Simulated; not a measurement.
# TlPd2: a trial structure relaxed

Where does TlPd2 go from the start given, MoSi2 (C11b) type (I4/mmm, No. 139)?

Method: DFT PBE, scalar-relativistic, plane waves, PAW.

**1. The starting structure**

The structure is tetragonal, space group I4/mmm (No. 139). The conventional cell has a = 3.505 Å, b = 3.505 Å, c = 8.597 Å, α = 90.00°, β = 90.00°, γ = 90.00°. Around Tl (site symmetry 4/mmm) lie 10 Pd at 2.86 to 2.88 Å. Pd (site symmetry 4mm) has 5 Pd at 2.84 to 2.88 Å and 5 Tl at 2.86 to 2.88 Å as nearest neighbours.

Structure file:

```cif
data_structure
_symmetry_space_group_name_H-M 'P 1'
_symmetry_Int_Tables_number 1
_cell_length_a 4.9617
_cell_length_b 4.9617
_cell_length_c 4.9617
_cell_angle_alpha 138.639
_cell_angle_beta 138.639
_cell_angle_gamma 59.926
_cell_volume 52.79
loop_
_atom_site_label
_atom_site_type_symbol
_atom_site_fract_x
_atom_site_fract_y
_atom_site_fract_z
_atom_site_occupancy
Tl1 Tl 0.00000 0.00000 0.00000 1
Pd1 Pd 0.66500 0.66500 0.00000 1
Pd2 Pd 0.33500 0.33500 0.00000 1
```

**2. Quick check of gap, pressure and forces**

input.yaml reads:

```yaml
crystal:
  lattice:
    - [-1.7522770003, 1.7522770003, 4.2985545163]
    - [1.7522770003, -1.7522770003, 4.2985545163]
    - [1.7522770003, 1.7522770003, -4.2985545163]
  atoms:
    - { symbol: Tl, position: [0.0, 0.0, 0.0] }
    - { symbol: Pd, position: [0.665, 0.665, 0.0] }
    - { symbol: Pd, position: [0.335, 0.335, 0.0] }
basis:
  ecutwfc: 420
kpoints:
  mp_grid: { grid: [8, 8, 8] }
hamiltonian:
  xc: pbe
scf:
  occupations: { method: gaussian, width: 0.1 }
  lower_state_search: "off"
output:
  forces: true
  stress: true
  eigenvalues: true
```

Run with:

```
dft run input.yaml --threads 1 --pin off --max-ram 2560MiB --backend cpu --events-out ev --progress --plain --runs-dir out
```

The log of the run, cut to the lines that bear on the results:

```text
Warning: RAYON_NUM_THREADS=1 ignored (pool sized by the plan → 1); use --threads N
[...]
Pseudopotentials: kind: paw
Pseudopotential: Tl, paw, valence charge 13, recommended cutoff 420 eV (normal), Tl.paw
Pseudopotential: Pd, paw, valence charge 18, recommended cutoff 420 eV (normal), Pd.paw
Functional definition: PBE
[...]
Crystal: 3 atoms, lattice volume = 52.794 Å³
Basis set: ecut = 420 eV, 1039 PW (Γ), FFT grids on a1+a3, a2+a3, a3, exchange–correlation on 48×48×72 points (8 copies of the dense FFT grid, shifted against one another)
Bands: 30, of which v1, the nominal top of the filled ones, is band 25 counted from 1 (24 counted from 0)
Symmetry: 16 space group operations
[...]
SCF iter   6: F=-25390.215241 eV  HF=-25390.215241 eV  |F-HF|=1.40e-8  |Δ(HF+E_count)|=   2.07e-8  Δρ=8.65e-6  dr2=5.05e-8  ethr=2.04e-10  ⟨swp⟩=6.8  Hψ=7169  notcnv=0
[...]
SCF converged after 6 iterations
Free energy (F): -25390.215241 eV
[...]
E sigma→0 (E₀):  -25390.212034 eV
Entropy (-TS):   -0.006414 eV (-2.138 meV/atom)
Fermi energy:    16.991984 eV
[...]
--- Forces (eV/Å), atoms counted from 1 ---
  atom   1  Tl    -0.00000000    -0.00000000     0.00000000
  atom   2  Pd     0.00000000     0.00000000     0.14306896
  atom   3  Pd     0.00000000    -0.00000000    -0.14306896
[...]
--- Stress (GPa, compression-positive) ---
        1.727546       0.000000      -0.000000
        0.000000       1.727546      -0.000000
       -0.000000      -0.000000       3.528636
  P = ⅓ Tr σ = 2.3279 GPa (23.279 kbar)
--- Band table (eV; the first three rows and the last of 59) ---
[...]
```

Run time: 5.1 s. Hardware: 1 thread of Arm Neoverse V1, shared host; peak memory 0.35 GiB.

Read-out: pressure 2.3 GPa, largest force 0.14 eV/Å, gap on this mesh none (metal). By this gap the next run takes a mesh of 18×18×18.

(Continued in part 2 of 3.)
